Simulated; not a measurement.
**BClH2SSi: rigid scan of one bond length, by script**

How does the energy of BClH2SSi change as one bond is stretched? A script is to give a rigid scan of one bond length; the system is BClH2SSi.

Computed with an electronic-structure code through its Python package. Level of theory: B3LYP+D4/def2-SVP.

**1. The structure**

Bond lengths: Cl1–B2 1.889 Å, B2–Si3 2.001 Å, B2–S4 1.927 Å, Si3–S4 1.900 Å, Si3–H5 1.495 Å, Si3–H6 1.486 Å. Angles: Cl1–B2–Si3 142.0°, Cl1–B2–S4 149.7°, Si3–B2–S4 57.8°, B2–Si3–S4 59.1°, B2–Si3–H5 113.2°, B2–Si3–H6 114.3°, S4–Si3–H5 113.6°, S4–Si3–H6 116.3°, H5–Si3–H6 123.4°, B2–S4–Si3 63.1°.

The script holds or builds the structure itself.

**2. The code**

run_scan.py

```python
"""Potential curve of BClH2SSi along one bond."""

import dft as az
import numpy as np

GEOMETRY = """
Cl   -0.03840   -2.66220    0.99230
B    -0.24160   -1.10900   -0.06400
Si    0.25110    0.82950   -0.12880
S    -1.38500    0.21430   -0.87290
H     1.29670    1.13650   -1.15280
H     0.15930    1.52700    1.17990
"""

mol = az.Crystal.molecule()
for line in GEOMETRY.strip().splitlines():
    symbol, *xyz = line.split()
    mol = mol.atom(symbol, [float(v) for v in xyz])

symbols = [site.symbol for site in mol.cartesian_sites]
start = np.array([site.position_ang for site in mol.cartesian_sites])
axis = (start[5] - start[2]) / np.linalg.norm(start[5] - start[2])
moving = [5]
lengths, energies = [1.308, 1.367, 1.426, 1.486, 1.545, 1.605, 1.664, 1.753], []
for length in lengths:
    xyz = start.copy()
    xyz[moving] += (length - np.linalg.norm(start[5] - start[2])) * axis
    point = az.Crystal.molecule()
    for symbol, place in zip(symbols, xyz):
        point = point.atom(symbol, place.tolist())
    job = point.calculation()
    job = job.basis(gaussian="def2-SVP")
    job = job.functional("b3lyp", dispersion="d4")
    report = job.run(threads=1, pin="off").report
    energies.append(report["free_energy_ev"])
    print(f"r = {length:6.3f} A  E = {energies[-1]:.5f} eV  <S^2> = {abs(report['mean_field']['state']['spin_squared']):.3f}")

# quartic fit about the minimum
fit = np.polynomial.Polynomial.fit(lengths, np.array(energies) - min(energies), 4).convert()
roots = [r.real for r in fit.deriv().roots() if abs(r.imag) < 1e-9 and fit.deriv(2)(r.real) > 0]
r_e = min(roots, key=lambda r: abs(r - lengths[int(np.argmin(energies))]))
print(f"minimum of the fit at {r_e:.4f} A, force constant {fit.deriv(2)(r_e):.2f} eV/A^2")
```

**3. What the engine is handed**

The engine receives this input (first run):

```yaml
crystal:
  periodic: [false, false, false]
  atoms:
    - { symbol: Cl, position_ang: [-0.0384, -2.6622, 0.9923] }
    - { symbol: B, position_ang: [-0.2416, -1.109, -0.064] }
    - { symbol: Si, position_ang: [0.2511, 0.8295, -0.1288] }
    - { symbol: S, position_ang: [-1.385, 0.2143, -0.8729] }
    - { symbol: H, position_ang: [1.2967, 1.1365, -1.1528] }
    - { symbol: H, position_ang: [0.1702858587708125, 1.4435290142413753, 1.023285693100628] }
basis:
  gaussian:
    orbitals: def2-SVP
hamiltonian:
  xc: b3lyp
  dispersion: d4
```

**4. Running it**

Started as:

```sh
$ python run_scan.py
```

Standard output:

```text
r =  1.308 A  E = -31934.96389 eV  <S^2> = 0.000
r =  1.367 A  E = -31935.18696 eV  <S^2> = 0.000
r =  1.426 A  E = -31935.30554 eV  <S^2> = 0.000
r =  1.486 A  E = -31935.34262 eV  <S^2> = 0.000
r =  1.545 A  E = -31935.31581 eV  <S^2> = 0.000
r =  1.605 A  E = -31935.23976 eV  <S^2> = 0.000
r =  1.664 A  E = -31935.12956 eV  <S^2> = 0.000
r =  1.753 A  E = -31934.92188 eV  <S^2> = 0.000
minimum of the fit at 1.4874 A, force constant 17.96 eV/A^2
```

Wall time 30 s (1 thread of Intel Xeon Platinum 8259CL at 2.50GHz (Skylake/Cascade Lake), shared host); peak memory 0.22 GiB.

**5. Inputs of later runs**

The engine's inputs for some of the other runs:

Run 3, against run 1:

```diff
@@ -9 +9 @@
-    - { symbol: H, position_ang: [0.1702858587708125, 1.4435290142413753, 1.023285693100628] }
+    - { symbol: H, position_ang: [0.1629952863969256, 1.4989230690429673, 1.1272200293283603] }
```

Run 7, against run 1:

```diff
@@ -9 +9 @@
-    - { symbol: H, position_ang: [0.1702858587708125, 1.4435290142413753, 1.023285693100628] }
+    - { symbol: H, position_ang: [0.14829057262586548, 1.610650060930924, 1.3368503007029393] }
```

Run 8, against run 1:

```diff
@@ -9 +9 @@
-    - { symbol: H, position_ang: [0.1702858587708125, 1.4435290142413753, 1.023285693100628] }
+    - { symbol: H, position_ang: [0.14279175108962872, 1.652430322603311, 1.4152414526035173] }
```

**6. Run by run**

One row for each of the 8 runs:

```
run  distance (Å)  energy from run 4 (eV)  SCF cycles  CPU time (s)
  1          1.31                  0.3787          16           2.9
  2          1.37                  0.1557          16           2.5
  3          1.43                  0.0371          16           3.4
  4          1.49                  0.0000          16             4
  5          1.54                  0.0268          16           3.5
  6          1.60                  0.1029          16           3.9
  7          1.66                  0.2131          16             4
  8          1.75                  0.4207          16             4
```

**7. Summary of results**

| quantity | value |
| --- | --- |
| bond length at the fit's minimum | 1.4874 Å |
| runs compared | 8 |
| range of energy | 0.421 eV |
| lowest point, distance (Å) | 1.49 |

What this shows: The curve has its lowest point inside the range, at 1.49. The ends stand 0.379 and 0.421 eV above it. The distance scanned is the script's pair 2, 5. Caveats:
- The rest of the molecule is held rigid at a force-field or estimated start geometry, and the basis set is modest; single-reference methods fail as a bond breaks.
- b3lyp holds the VWN-RPA fit, as in Gaussian; the form of ORCA and Turbomole is b3lyp5.
- The orbitals are restricted, so S² is zero by construction.
